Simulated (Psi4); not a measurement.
# C2H5AlO (SMILES [CH3][Al]1[CH2][O]1): wB97X/6-31G(d) (spherical functions)

Aim: the vertical ionisation energy of C2H5AlO at wB97X/6-31G* (spherical functions), from 2 runs. 

The results are computed with Psi4 1.11.

3 further runs of the same task are left out: 3 set aside as unsound or not needed.

## 1. The system as given

C2H5AlO has 9 atoms, charge 0, and is taken as a singlet. As SMILES, `[CH3][Al]1[CH2][O]1`. Geometry: relaxed at PBE0-D4/def2-TZVP.

Bond lengths: C1–Al2 1.934 Å, Al2–C3 1.883 Å, Al2–O4 1.707 Å, C3–O4 1.488 Å, C1–H5 1.093 Å, C1–H6 1.091 Å, C1–H7 1.094 Å, C3–H8 1.091 Å, C3–H9 1.091 Å. Some angles: C1–Al2–C3 171.7°, C1–Al2–O4 139.6°, C3–Al2–O4 48.7°, Al2–C3–O4 59.5°, Al2–O4–C3 71.8°, Al2–C1–H5 110.3°, Al2–C1–H6 112.2°, Al2–C1–H7 110.1°, Al2–C3–H8 123.8°, Al2–C3–H9 123.8°.

## 2. A single-point energy at wB97X/6-31G(d) (spherical functions)

Contents of calc.in:

```
memory 2200 mb

molecule m {
  0 1
  C     -0.670900     1.320200    -1.081500
  Al     0.051300    -0.076700     0.044200
  C      0.678700    -1.280200     1.349300
  O      0.789300    -1.609500    -0.097900
  H      0.039700     1.575000    -1.872100
  H     -0.900200     2.226000    -0.517500
  H     -1.591200     0.976800    -1.562100
  H      0.038500    -1.980500     1.887700
  H      1.653200    -1.197400     1.832800
  symmetry c1
  no_reorient
  no_com
}

set reference rks
set puream true
set e_convergence 1e-09
set d_convergence 1e-08
set scf_type pk
set dft_radial_points 99
set dft_spherical_points 590

e_tot, wfn = energy("wb97x/6-31G*", return_wfn=True)
oeprop(wfn, "LOWDIN_CHARGES", "DIPOLE", "MULLIKEN_CHARGES", title="WB97X")
print_variables()
```

Started as:

```
psi4 -n 1 calc.in calc.out
```

calc.out:

```text
[...]
  Running in c1 symmetry.
[...]
  Nuclear repulsion =  145.500629802387095
[...]
  Multiplicity = 1
[...]
  Nalpha       = 19
  Nbeta        = 19
[...]
    Number of basis functions: 70
[...]
   @RKS iter   1:  -396.49135023086774   -7.22248e-01   1.08689e-02 ADIIS/DIIS
[...]
   @RKS iter  13:  -396.77958620969645   -2.72848e-12   3.30610e-09 DIIS
[...]
    Orbital Energies [Eh]
    ---------------------
    Doubly Occupied:
       1A    -56.039601     2A    -19.165005     3A    -10.273171
       4A    -10.261787     5A     -4.234792     6A     -2.788588
       7A     -2.783022     8A     -2.779955     9A     -1.070585
      10A     -0.829938    11A     -0.732504    12A     -0.528336
      13A     -0.524758    14A     -0.521944    15A     -0.518362
      16A     -0.479195    17A     -0.420694    18A     -0.354003
      19A     -0.307403
[...]
  @RKS Final Energy:  -396.77958620969645
   => Energetics <=
    Nuclear Repulsion Energy =            145.5006298023870954
    One-Electron Energy =                -835.9804252356459529
    Two-Electron Energy =                 322.5451969077403191
    DFT Exchange-Correlation Energy =     -28.8449876841778270
    Empirical Dispersion Energy =           0.0000000000000000
    VV10 Nonlocal Energy =                  0.0000000000000000
    Total Energy =                       -396.7795862096964470
[...]
 Multipole Moments:
 ------------------------------------------------------------------------------------
     Multipole            Electronic (a.u.)      Nuclear  (a.u.)        Total (a.u.)
 ------------------------------------------------------------------------------------
 L = 1.  Multiply by 2.5417464519 to convert [e a0] to [Debye]
 Dipole X            :        -12.4140427           11.8449923           -0.5690504
 Dipole Y            :         23.9043280          -22.7394524            1.1648756
 Dipole Z            :         -2.2690816            2.2053104           -0.0637712
 Magnitude           :                                                    1.2980063
[...]
  Mulliken Charges: (a.u.)
   Center  Symbol    Alpha    Beta     Spin     Total
       1     C     3.38487  3.38487  0.00000 -0.76974
       2    AL     6.18209  6.18209  0.00000  0.63583
       3     C     3.10049  3.10049  0.00000 -0.20098
       4     O     4.29172  4.29172  0.00000 -0.58344
       5     H     0.39770  0.39770  0.00000  0.20460
       6     H     0.39920  0.39920  0.00000  0.20160
       7     H     0.39873  0.39873  0.00000  0.20254
       8     H     0.42260  0.42260  0.00000  0.15479
       9     H     0.42260  0.42260  0.00000  0.15480
   Total alpha = 19.00000, Total beta = 19.00000, Total charge = -0.00000
[...]
```

It took 34 s on 1 thread of AMD EPYC 7R43 (Zen 3), shared host; peak memory 1.1 GiB.

## 3. The doublet cation

Contents of c2h5alo.inp:

```
memory 2200 mb

molecule mol {
  1 2
  C     -0.670900     1.320200    -1.081500
  Al     0.051300    -0.076700     0.044200
  C      0.678700    -1.280200     1.349300
  O      0.789300    -1.609500    -0.097900
  H      0.039700     1.575000    -1.872100
  H     -0.900200     2.226000    -0.517500
  H     -1.591200     0.976800    -1.562100
  H      0.038500    -1.980500     1.887700
  H      1.653200    -1.197400     1.832800
  symmetry c1
  no_reorient
  no_com
}

set globals {
  basis 6-31G*
  reference uks
  puream true
  e_convergence 1e-09
  d_convergence 1e-08
  scf_type pk
  dft_radial_points 99
  dft_spherical_points 590
  maxiter 100
}

e_tot, wfn = energy("wb97x", return_wfn=True)
oeprop(wfn, "WIBERG_LOWDIN_INDICES", "MULLIKEN_CHARGES", "DIPOLE")
```

Started as:

```
psi4 c2h5alo.inp c2h5alo.out -n 1
```

c2h5alo.out, shortened:

```text
[...]
  Running in c1 symmetry.
[...]
  Nuclear repulsion =  145.500629802387095
[...]
  Multiplicity = 2
[...]
  Nalpha       = 19
  Nbeta        = 18
[...]
    Number of basis functions: 70
[...]
   @UKS iter   1:  -396.29088920378967   -5.21787e-01   8.51163e-03 ADIIS/DIIS
[...]
   @UKS iter  16:  -396.47184803886711   -1.87583e-12   5.43424e-09 DIIS
[...]
   @S^2 Observed:                7.546751322E-01
[...]
  @UKS Final Energy:  -396.47184803886711
   => Energetics <=
    Nuclear Repulsion Energy =            145.5006298023870954
    One-Electron Energy =                -826.2301861672315226
    Two-Electron Energy =                 312.9393659305525830
    DFT Exchange-Correlation Energy =     -28.6816576045752107
    Empirical Dispersion Energy =           0.0000000000000000
    VV10 Nonlocal Energy =                  0.0000000000000000
    Total Energy =                       -396.4718480388671082
[...]
 Multipole Moments:
 ------------------------------------------------------------------------------------
     Multipole            Electronic (a.u.)      Nuclear  (a.u.)        Total (a.u.)
 ------------------------------------------------------------------------------------
 L = 1.  Multiply by 2.5417464519 to convert [e a0] to [Debye]
 Dipole X            :        -11.7666841           11.8449923            0.0783083
 Dipole Y            :         22.6875940          -22.7394524           -0.0518585
 Dipole Z            :         -1.1912781            2.2053104            1.0140322
 Magnitude           :                                                    1.0183727
[...]
  Mulliken Charges: (a.u.)
   Center  Symbol    Alpha    Beta     Spin     Total
       1     C     3.38348  3.37049  0.01299 -0.75397
       2    AL     6.11378  5.98971  0.12407  0.89651
       3     C     3.31468  2.83228  0.48240 -0.14697
       4     O     4.38431  4.00099  0.38332 -0.38530
       5     H     0.36549  0.36365  0.00184  0.27086
       6     H     0.36772  0.36843 -0.00071  0.26385
       7     H     0.36632  0.36550  0.00082  0.26818
       8     H     0.35210  0.35447 -0.00237  0.29342
       9     H     0.35212  0.35448 -0.00236  0.29341
   Total alpha = 19.00000, Total beta = 18.00000, Total charge =  1.00000
[...]
```

It took 57 s on 1 thread of AMD EPYC 7R43 (Zen 3), shared host; peak memory 1.1 GiB.

## 4. Outcome

Level: wB97X/6-31G* (spherical functions).

| quantity | value |
| --- | --- |
| singlet C2H5AlO: total energy | -396.77959 Eh |
| singlet C2H5AlO: dipole moment | 3.30 D |
| singlet C2H5AlO: HOMO energy | -8.36 eV |
| singlet C2H5AlO: LUMO energy | 1.63 eV |
| singlet C2H5AlO: HOMO–LUMO gap | 10.00 eV |
| doublet cation: total energy | -396.47185 Eh |
| doublet cation: HOMO energy (highest over α and β) | -16.87 eV |
| doublet cation: LUMO energy (lowest over α and β) | -8.46 eV |
| doublet cation: ⟨S²⟩ | 0.755 |
| vertical ionisation energy (to the doublet cation) | 8.374 eV |

In words: Removing an electron at fixed nuclei costs 8.37 eV (193 kcal/mol). −ε(HOMO) before ionisation, 8.36 eV, is 0.01 eV below this ionisation energy. Mulliken charges (doublet cation) run from -0.75 on C1 to +0.90 on Al2.
